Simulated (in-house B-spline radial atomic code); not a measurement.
# Og⁹⁰⁺: ionisation energy by several methods

Wanted: one ionisation energy, Og⁹⁰⁺ to configuration [Ar] 3d9, up the ladder of functionals.

Method: non-relativistic, several functionals, spin-polarised, exact exchange averaged over the configuration; spherical all-electron atom at the radial basis limit. Code: in-house B-spline radial atomic code version 1.

## 1. Starting point

| Property | Result |
| --- | --- |
| element | oganesson (Z = 118) |
| charge | +90 |
| electrons | 28 |
| configuration | [Ar] 3d10 |
| nucleus | point |

The outer shells:

[Ar] 3d10
```
[Ar] core
3d [↑↓][↑↓][↑↓][↑↓][↑↓]
```

Where spins are not typed, each open shell is filled with up spins first.

The configuration is taken from the isoelectronic series, and need not be the lowest at this charge.

## 2. B97-1

Input settings:

```ini
Z = 118
electrons = 28.0
configuration = [Ar] 3d10
hamiltonian = nr
method = b97_1
spin_polarised = True
exact_exchange = averaged over the configuration
```

On the command line:

```
$ python run_scf.py task.json out
```

One command runs all members of the session, one after another, from task.json.

Main fields of the result record, rounded:

```text
{
  "status": "converged",
  "scf [iteration, energy, orbital gradient]": [
    [1, -37340.874277, 24.3],
    [2, -37495.8917996, 1.6],
    [3, -37497.1398804, 0.718],
    [4, -37497.3933243, 0.322],
    [5, -37497.4569122, 0.033],
    [6, -37497.4575769, 7.15e-05],
    [7, -37497.4575769, 2.23e-07]
  ],
  "energy [hartree]": {"total": -37497.4575769, "kinetic": 37495.0885837, "nuclear": -79058.3495053, "coulomb": 4435.18530718, "exact_exchange": -77.6588317761, "xc": -291.72313064},
  "orbitals [hartree, bohr; up spins, the down spins are equal]": [
    ["name", "occ", "eps", "<r>", "<r^2>", "<1/r>", "r_max", "density_at_nucleus", "spin_orbit_zeta"],
    ["1s up", 1.0, -6454.2589, 0.012792, 0.00021849, 117.44, 0.0085018, 518160.0, "-"],
    ["2s up", 1.0, -1384.4755, 0.052906, 0.003274, 28.23, 0.045623, 59812.0, "-"],
    ["2p up", 3.0, -1357.6564, 0.044487, 0.0023879, 28.266, 0.035202, "-", 189.67],
    ["3s up", 1.0, -546.65952, 0.12615, 0.018072, 11.691, 0.11983, 15341.0, "-"],
    ["3p up", 3.0, -533.86822, 0.11872, 0.01623, 11.651, 0.11161, "-", 47.855],
    ["3d up", 5.0, -510.90623, 0.10177, 0.011935, 11.576, 0.08588, "-", 8.385]
  ],
  "sum_r [bohr^k]": {"-1": 669.986, "1": 2.380608, "2": 0.2741865},
  "density_at_nucleus [bohr^-3]": 1186622.0,
  "spin_density_at_nucleus [bohr^-3]": 0.0,
  "mass_velocity [hartree]": -16649.16,
  "darwin [hartree]": 11712.37,
  "radius_at_0.001 [bohr]": 0.4054,
  "radius_enclosing_fraction [bohr]": {"0.5": 0.08102, "0.9": 0.1531, "0.99": 0.2171},
  "slater [hartree]": {
    "F0(3p up,3p up)": 7.5683,
    "F2(3p up,3p up)": 3.8128,
    "F0(3p up,3p down)": 7.5683,
    "F2(3p up,3p down)": 3.8128,
    "F0(3p up,3d up)": 8.0501,
    "F2(3p up,3d up)": 3.8281,
    "G1(3p up,3d up)": 3.8703,
    "G3(3p up,3d up)": 2.6469,
    "F0(3p up,3d down)": 8.0501,
    "F2(3p up,3d down)": 3.8281,
    "F0(3p down,3p down)": 7.5683,
    "F2(3p down,3p down)": 3.8128,
    "F0(3p down,3d up)": 8.0501,
    "F2(3p down,3d up)": 3.8281,
    "F0(3p down,3d down)": 8.0501,
    "F2(3p down,3d down)": 3.8281,
    "G1(3p down,3d down)": 3.8703,
    "G3(3p down,3d down)": 2.6469,
    "F0(3d up,3d up)": 8.8844,
    "F2(3d up,3d up)": 4.6242,
    "F4(3d up,3d up)": 2.999,
    "F0(3d up,3d down)": 8.8844,
    "F2(3d up,3d down)": 4.6242,
    "F4(3d up,3d down)": 2.999,
    "F0(3d down,3d down)": 8.8844,
    "F2(3d down,3d down)": 4.6242,
    "F4(3d down,3d down)": 2.999
  },
  "ionisation_energy [hartree]": 514.12336
}
```

It took 0.11 s on 1 thread, shared host.

The run also solves the next ion with the same method; the record keeps the difference, ionisation_energy. radius_at_0.001 is where the density falls to 0.001 electrons per bohr³.

Radial density 4πr²n(r) and radial functions P(r) = rR(r):

```csv
r (bohr),4πr²n,3p down,3d down
0.000764,7.268,0.0087,0.0001
0.00107,13.26,0.0168,0.0001
0.00149,23.29,0.0318,0.0004
0.00209,39.79,0.0604,0.0010
0.00292,63.90,0.1121,0.0027
0.00407,94.87,0.2033,0.0070
0.00569,127.5,0.3603,0.0179
0.00796,149.7,0.6139,0.0448
0.0111,151.5,0.9822,0.1077
0.0155,142.2,1.4458,0.2478
0.0217,154.9,1.8679,0.5379
0.0303,198.3,1.9205,1.0618
0.0424,214.6,1.1648,1.8635
0.0593,182.2,-0.5540,2.7672
0.0828,183.1,-2.4990,3.2787
0.116,169.3,-3.2414,2.8590
0.162,68.68,-2.2219,1.6420
0.226,7.971,-0.7736,0.5313
0.316,0.1637,-0.1112,0.0759
0.442,0.0003113,-0.0048,0.0034
```

Clear maxima of the radial density (full grid of the record): 0.0094, 0.042, 0.098 bohr.

X-ray form factor of the spherical density:

```csv
sinθ/λ (1/Å),f (electrons)
0,28.000
0.1,27.980
0.2,27.919
0.3,27.819
0.4,27.679
0.6,27.285
0.8,26.745
1,26.070
1.4,24.379
1.8,22.344
2.5,18.398
4,10.922
6,5.975
```

## 3. ωB97X

Settings: those of step 2 with these lines changed.

```diff
@@ -4,3 +4,3 @@
 hamiltonian = nr
-method = b97_1
+method = wb97x
 spin_polarised = True
```

Results of the run:

```text
{
  "status": "converged",
  "scf [iteration, energy, orbital gradient]": [
    [1, -37343.3845084, 24.3],
    [2, -37498.5292929, 1.61],
    [3, -37499.7759599, 0.721],
    [4, -37500.0292341, 0.323],
    [5, -37500.0928686, 0.0333],
    [6, -37500.0935259, 5.43e-05],
    [7, -37500.0935259, 1.27e-06],
    [8, -37500.0935259, 3.39e-09]
  ],
  "energy [hartree]": {"total": -37500.0935259, "kinetic": 37498.4135131, "nuclear": -79062.015669, "coulomb": 4435.56299079, "exact_exchange": -62.316455418, "xc": -309.737905411},
  "orbitals [hartree, bohr; up spins, the down spins are equal]": [
    ["name", "occ", "eps", "<r>"],
    ["1s up", 1.0, -6453.0442, 0.012791],
    ["2s up", 1.0, -1383.9319, 0.052905],
    ["2p up", 3.0, -1357.167, 0.044485],
    ["3s up", 1.0, -546.5244, 0.12612],
    ["3p up", 3.0, -533.75892, 0.11869],
    ["3d up", 5.0, -510.82112, 0.10176]
  ],
  "sum_r [bohr^k]": {"-1": 670.0171, "1": 2.380215, "2": 0.2740454},
  "ionisation_energy [hartree]": 514.117094
}
```

It took 0.3 s on 1 thread, shared host.

## 4. TPSSh

Settings: those of step 3 with these lines changed.

```diff
@@ -4,3 +4,3 @@
 hamiltonian = nr
-method = wb97x
+method = tpssh
 spin_polarised = True
```

Results of the run:

```text
{
  "status": "converged",
  "scf [iteration, energy, orbital gradient]": [
    [1, -37497.5075793, 0.183],
    [2, -37497.5100565, 0.00162],
    [3, -37497.5100572, 0.000763],
    [4, -37497.5100574, 0.000361],
    [5, -37497.5100574, 2.59e-05],
    [6, -37497.5100574, 6.46e-07]
  ],
  "energy [hartree]": {"total": -37497.5100574, "kinetic": 37495.8422575, "nuclear": -79058.7741849, "coulomb": 4434.84387969, "exact_exchange": -36.9792976347, "xc": -332.442712028},
  "orbitals [hartree, bohr; up spins, the down spins are equal]": [
    ["name", "occ", "eps", "<r>"],
    ["1s up", 1.0, -6453.1438, 0.01279],
    ["2s up", 1.0, -1383.2565, 0.0529],
    ["2p up", 3.0, -1356.3843, 0.044485],
    ["3s up", 1.0, -546.20769, 0.12614],
    ["3p up", 3.0, -533.3758, 0.11873],
    ["3d up", 5.0, -510.36898, 0.10179]
  ],
  "sum_r [bohr^k]": {"-1": 669.9896, "1": 2.380847, "2": 0.2742478},
  "ionisation_energy [hartree]": 514.040907
}
```

Wall time 0.13 s (1 thread, shared host).

Meta-GGA runs start from a PBE run whose iterations are not counted.

## 5. The ladder

| method | rung | total energy (hartree) | ΔSCF (eV) | −ε highest (eV) |
| --- | --- | --- | --- | --- |
| B97-1 | global hybrid | -37497.4576 | 13990.0 | 13902.5 (3d up) |
| TPSSh | global hybrid | -37497.5101 | 13987.8 | 13887.8 (3d up) |
| ωB97X | range-separated hybrid | -37500.0935 | 13989.8 | 13900.2 (3d up) |

**Reading.** For the ionisation energy the methods span 2.2 eV, from TPSSh (13987.8 eV) to B97-1 (13990.0 eV), which is 0.016 % of the mean. No tabulated value is at hand. Relativistic terms that a run leaves out are large in so heavy an atom.

Cost against accuracy (CPU time on one thread of a shared host; * marks runs that also wrote radial tables):

| method | CPU time |
| --- | --- |
| B97-1* | 0.11 s |
| TPSSh | 0.13 s |
| ωB97X* | 0.3 s |
